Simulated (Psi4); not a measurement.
**OsO4 (osmium tetroxide) at TPSS/def2-SVP (core potential)**

What is the energy change on altering one bond length of OsO4 (osmium tetroxide) at TPSS/def2-SVP (core potential)? 

The results are computed with Psi4 1.11.

**1. The molecule**

OsO4: 5 atoms, total charge 0, spin state singlet. SMILES: `[O]=[Os](=[O])(=[O])=[O]`. Geometry: relaxed at PBE0-D4/def2-TZVP.

Bond lengths: O1–Os2 1.691 Å, Os2–O3 1.691 Å, Os2–O4 1.691 Å, Os2–O5 1.691 Å. Angles: O1–Os2–O3 109.5°, O1–Os2–O4 109.5°, O1–Os2–O5 109.5°, O3–Os2–O4 109.5°, O3–Os2–O5 109.5°, O4–Os2–O5 109.5°.

**2. A single-point energy at TPSS/def2-SVP (core potential)**

Contents of calc.in:

```
memory 2.2 GB

molecule {
  0 1
  O
  Os 1 1.690564
  O 2 1.690561 1 109.47113
  O 2 1.690558 3 109.47131 1 -119.99981
  O 2 1.690561 4 109.47124 1 -119.99978
  units angstrom
  symmetry c1
}

set basis def2-SVP
set reference rks
set puream true
set e_convergence 1e-09
set d_convergence 1e-08
set scf_type pk
set dft_radial_points 99
set dft_spherical_points 590

energy_value, wavefunction = energy('tpss', return_wfn=True)
oeprop(wavefunction, 'LOWDIN_CHARGES', 'QUADRUPOLE', 'MAYER_INDICES')
```

On the command line:

```console
$ psi4 -i calc.in -o calc.out -n 1
```

calc.out, shortened:

```text
[...]
    !!!  WARNING: ECP capability is in beta. Please check occupations closely.  !!!
[...]
  Running in c1 symmetry.
[...]
  Nuclear repulsion =  233.872241362627193
[...]
  Multiplicity = 1
[...]
  Nalpha       = 24
  Nbeta        = 24
[...]
    Number of basis functions: 88
[...]
 WARNING: Atomic UHF is not converging! Try casting from a smaller basis or call Rob at CCMST.
   -------------------------
[...]
   @RKS iter   1:  -389.25807536905813    1.25708e+00   2.58190e-02 DIIS/ADIIS
[...]
   @RKS iter  16:  -391.44017910348657   -8.75389e-12   7.44956e-09 DIIS
[...]
    Orbital Energies [Eh]
    ---------------------
    Doubly Occupied:
       1A    -18.978036     2A    -18.977924     3A    -18.977923
       4A    -18.977921     5A     -3.577341     6A     -2.041363
       7A     -2.041363     8A     -2.041363     9A     -0.949236
      10A     -0.925882    11A     -0.925881    12A     -0.925881
      13A     -0.500175    14A     -0.500175    15A     -0.488208
      16A     -0.488207    17A     -0.488207    18A     -0.406690
      19A     -0.351455    20A     -0.351454    21A     -0.351454
      22A     -0.332691    23A     -0.332691    24A     -0.332690
[...]
  @RKS Final Energy:  -391.44017910348657
   => Energetics <=
    Nuclear Repulsion Energy =            233.8722413626271930
    One-Electron Energy =               -1032.2148284173808861
    Two-Electron Energy =                 450.6082839794499364
    DFT Exchange-Correlation Energy =     -43.7058760281828071
    Empirical Dispersion Energy =           0.0000000000000000
    VV10 Nonlocal Energy =                  0.0000000000000000
    Total Energy =                       -391.4401791034865710
[...]
 Multipole Moments:
 ------------------------------------------------------------------------------------
     Multipole            Electronic (a.u.)      Nuclear  (a.u.)        Total (a.u.)
 ------------------------------------------------------------------------------------
 L = 1.  Multiply by 2.5417464519 to convert [e a0] to [Debye]
 Dipole X            :         -0.0000039            0.0000093            0.0000054
 Dipole Y            :         -0.0000199            0.0000224            0.0000025
 Dipole Z            :          0.0001427           -0.0001317            0.0000110
 Magnitude           :                                                    0.0000125
 L = 2.  Multiply by 1.3450342976 to convert [e a0^2] to [Debye ang]
 Quadrupole XX       :       -143.6014855          108.8648010          -34.7366845
 Quadrupole XY       :          0.0002452           -0.0002349            0.0000102
[...]
```

Run time: 24 s. Hardware: 1 thread of Intel Xeon 6975P-C (Granite Rapids), shared host; peak memory 1.1 GiB.

**3. The distorted shape: energy and gradient at TPSS/def2-SVP (core potential)**

Contents of o4os.inp:

```
memory 2.2 GB

molecule {
  0 1
  O
  Os 1 2.5358
  O 2 1.690561 1 109.47114
  O 2 1.690558 3 109.47131 1 -119.99981
  O 2 1.690561 4 109.47124 3 120.00038
  symmetry c1
  no_reorient
  no_com
}

set puream true
set e_convergence 1e-09
set d_convergence 1e-08
set scf_type pk
set dft_radial_points 99
set dft_spherical_points 590

e_tot, wfn = gradient("tpss/def2-SVP", return_wfn=True)
oeprop(wfn, "MAYER_INDICES", "QUADRUPOLE", "WIBERG_LOWDIN_INDICES")
```

On the command line:

```console
$ psi4 -i o4os.inp -o o4os.out -n 1
```

o4os.out, shortened:

```text
[...]
    !!!  WARNING: ECP capability is in beta. Please check occupations closely.  !!!
[...]
  Running in c1 symmetry.
[...]
  Nuclear repulsion =  212.866865333968150
[...]
  Multiplicity = 1
[...]
  Nalpha       = 24
  Nbeta        = 24
[...]
    Number of basis functions: 88
[...]
   @RKS iter   1:  -388.11557088304812    2.07100e+00   2.80518e-02 DIIS/ADIIS
[...]
   @RKS iter  23:  -391.26609010403979   -1.47793e-11   4.62130e-09 DIIS
[...]
  @RKS Final Energy:  -391.26609010403979
   => Energetics <=
    Nuclear Repulsion Energy =            212.8668653339681498
    One-Electron Energy =                -990.3474746186521998
    Two-Electron Energy =                 429.6802685199569964
    DFT Exchange-Correlation Energy =     -43.4657493393127226
    Empirical Dispersion Energy =           0.0000000000000000
    VV10 Nonlocal Energy =                  0.0000000000000000
    Total Energy =                       -391.2660901040397903
[...]
  -Total Gradient:
     Atom            X                  Y                   Z
    ------   -----------------  -----------------  -----------------
       1        0.000000021200    -0.000000045371    -0.107847240980
       2        0.000001308248     0.000002958996     0.119886553886
       3       -0.000013011147     0.024129725935    -0.004043624683
       4       -0.020889308198    -0.012055920016    -0.004024711705
       5        0.020844954216    -0.011990883651    -0.004049578612
[...]
 Multipole Moments:
 ------------------------------------------------------------------------------------
     Multipole            Electronic (a.u.)      Nuclear  (a.u.)        Total (a.u.)
 ------------------------------------------------------------------------------------
 L = 1.  Multiply by 2.5417464519 to convert [e a0] to [Debye]
 Dipole X            :         -0.0000044            0.0000093            0.0000049
 Dipole Y            :         -0.0000253            0.0000265            0.0000012
 Dipole Z            :          8.7429473           -7.9868777            0.7560696
 Magnitude           :                                                    0.7560696
 L = 2.  Multiply by 1.3450342976 to convert [e a0^2] to [Debye ang]
 Quadrupole XX       :       -143.2383031          108.8648010          -34.3735021
 Quadrupole XY       :          0.0002490           -0.0002407            0.0000082
[...]
```

Run time: 34 s. Hardware: 1 thread of Intel Xeon 6975P-C (Granite Rapids), shared host; peak memory 1 GiB.

**4. Summary of results**

Level: TPSS/def2-SVP (core potential).

| quantity | value |
| --- | --- |
| first shape: total energy | -391.44018 Eh |
| first shape: dipole moment | 0.00 D |
| first shape: HOMO energy | -9.05 eV |
| first shape: LUMO energy | -4.69 eV |
| first shape: HOMO–LUMO gap | 4.37 eV |
| distorted shape: total energy | -391.26609 Eh |
| distorted shape: dipole moment | 1.92 D |
| distorted shape: HOMO energy | -6.91 eV |
| distorted shape: LUMO energy | -5.78 eV |
| distorted shape: HOMO–LUMO gap | 1.13 eV |
| distorted shape: largest force on an atom | 6.165 eV/Å |
| energy change with the O1–Os2 bond stretched from 1.691 to 2.536 Å | 4.737 eV |

In words: With the O1–Os2 bond stretched from 1.691 to 2.536 Å the energy rises by 4.74 eV (457 kJ/mol). The first shape isn't relaxed at this level, so the change isn't measured from a minimum. A restricted reference can't describe the breaking bond well at this length.
